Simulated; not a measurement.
A first try at a polarisability from point charges of CH2BrF, SMILES FCBr, using the Python package of the program (0.2.0).

`ch2brf.xyz`
```text
5

F     0.70670    1.13910    0.16050
C     0.11990   -0.06190    0.07580
Br   -1.60590   -0.00420   -0.86300
H     0.87340   -0.70090   -0.48300
H    -0.04420   -0.44580    1.06830
```

The cells in order, each with its output:

```python
import warnings

import dft
import numpy as np

BASIS = "def2-SVPD"
XC = "PBE0"
OCCUPATIONS = "fermi_dirac"
SIGMA = 0.1
```

```python
warnings.simplefilter("ignore", dft.DeckWarning)
```

```python
molecule = dft.Crystal.molecule_from_extxyz("ch2brf.xyz")
```

```python
setup = molecule.calculation()
setup = setup.basis(gaussian=BASIS)
setup = setup.functional(XC)
setup = setup.occupations(OCCUPATIONS, width=SIGMA)
setup = setup.forces()
# charges +q and -q at -R and +R make a nearly even field 2 k q / R^2 at the centre
centre = np.mean([site.position_ang for site in molecule.cartesian_sites], axis=0)
field = 2 * 14.399645 * 2.0 / 40.0 ** 2
```

```python
def dipole(axis, sign):
    arm = 40.0 * np.eye(3)[axis]
    pair = [{"charge": sign * 2.0, "position_ang": (centre - arm).tolist()}, {"charge": -sign * 2.0, "position_ang": (centre + arm).tolist()}]
    deck = setup.input().set(dft.key.basis.gaussian.point_charges, pair)
    return np.array(dft.Session.from_dict(deck).plan().execute().report["charge_distribution"]["dipole_moment_e_ang"])
```

```python
print(f"field {field:.4f} V/A")
alpha = np.array([(dipole(axis, 1) - dipole(axis, -1)) / (2 * field) * 14.399645 for axis in range(3)])
print("polarisability tensor (A^3)")
print(np.array2string(alpha, precision=3, suppress_small=True))
print(f"mean {np.trace(alpha) / 3:.3f} A^3 = {np.trace(alpha) / 3 / 0.14818471:.2f} bohr^3")
```

    field 0.0360 V/A
    Traceback (most recent call last):
      File "<cell 6>", line 2, in <module>
        alpha = np.array([(dipole(axis, 1) - dipole(axis, -1)) / (2 * field) * 14.399645 for axis in range(3)])
                           ~~~~~~^^^^^^^^^
      File "<cell 5>", line 5, in dipole
        return np.array(dft.Session.from_dict(deck).plan().execute().report["charge_distribution"]["dipole_moment_e_ang"])
                        ~~~~~~~~~~~~~~~~~~~~~~~~^^^^^^
    dft.RefusalError: invalid value for `basis.gaussian`: such a run doesn't read scf.occupations; remove what it names

What is wrong, and how is it mended?

The fault: in this program a Gaussian-basis run takes no smearing. The change:

```diff
--- before
+++ after
@@
 XC = "PBE0"
-OCCUPATIONS = "fermi_dirac"
-SIGMA = 0.1
 
@@
 setup = setup.functional(XC)
-setup = setup.occupations(OCCUPATIONS, width=SIGMA)
 setup = setup.forces()
```

Run as a notebook:

In [1]:
```python
import warnings

import dft
import numpy as np

BASIS = "def2-SVPD"
XC = "PBE0"
```

In [2]:
```python
warnings.simplefilter("ignore", dft.DeckWarning)
```

In [3]:
```python
molecule = dft.Crystal.molecule_from_extxyz("ch2brf.xyz")
```

In [4]:
```python
setup = molecule.calculation()
setup = setup.basis(gaussian=BASIS)
setup = setup.functional(XC)
setup = setup.forces()
# charges +q and -q at -R and +R make a nearly even field 2 k q / R^2 at the centre
centre = np.mean([site.position_ang for site in molecule.cartesian_sites], axis=0)
field = 2 * 14.399645 * 2.0 / 40.0 ** 2
```

In [5]:
```python
def dipole(axis, sign):
    arm = 40.0 * np.eye(3)[axis]
    pair = [{"charge": sign * 2.0, "position_ang": (centre - arm).tolist()}, {"charge": -sign * 2.0, "position_ang": (centre + arm).tolist()}]
    deck = setup.input().set(dft.key.basis.gaussian.point_charges, pair)
    return np.array(dft.Session.from_dict(deck).plan().execute().report["charge_distribution"]["dipole_moment_e_ang"])
```

In [6]:
```python
print(f"field {field:.4f} V/A")
alpha = np.array([(dipole(axis, 1) - dipole(axis, -1)) / (2 * field) * 14.399645 for axis in range(3)])
print("polarisability tensor (A^3)")
print(np.array2string(alpha, precision=3, suppress_small=True))
print(f"mean {np.trace(alpha) / 3:.3f} A^3 = {np.trace(alpha) / 3 / 0.14818471:.2f} bohr^3")
```
```text
field 0.0360 V/A
polarisability tensor (A^3)
[[6.605 0.107 0.838]
 [0.108 4.997 0.059]
 [0.836 0.058 5.238]]
mean 5.613 A^3 = 37.88 bohr^3
```

The geometry is a force-field or estimated start, not a minimum of this method, and the basis set is short of its limit. The field of two point charges is only nearly even. Timing: 20 s on 1 thread of Arm Neoverse V1, with other jobs on the host, peak memory 0.26 GiB.
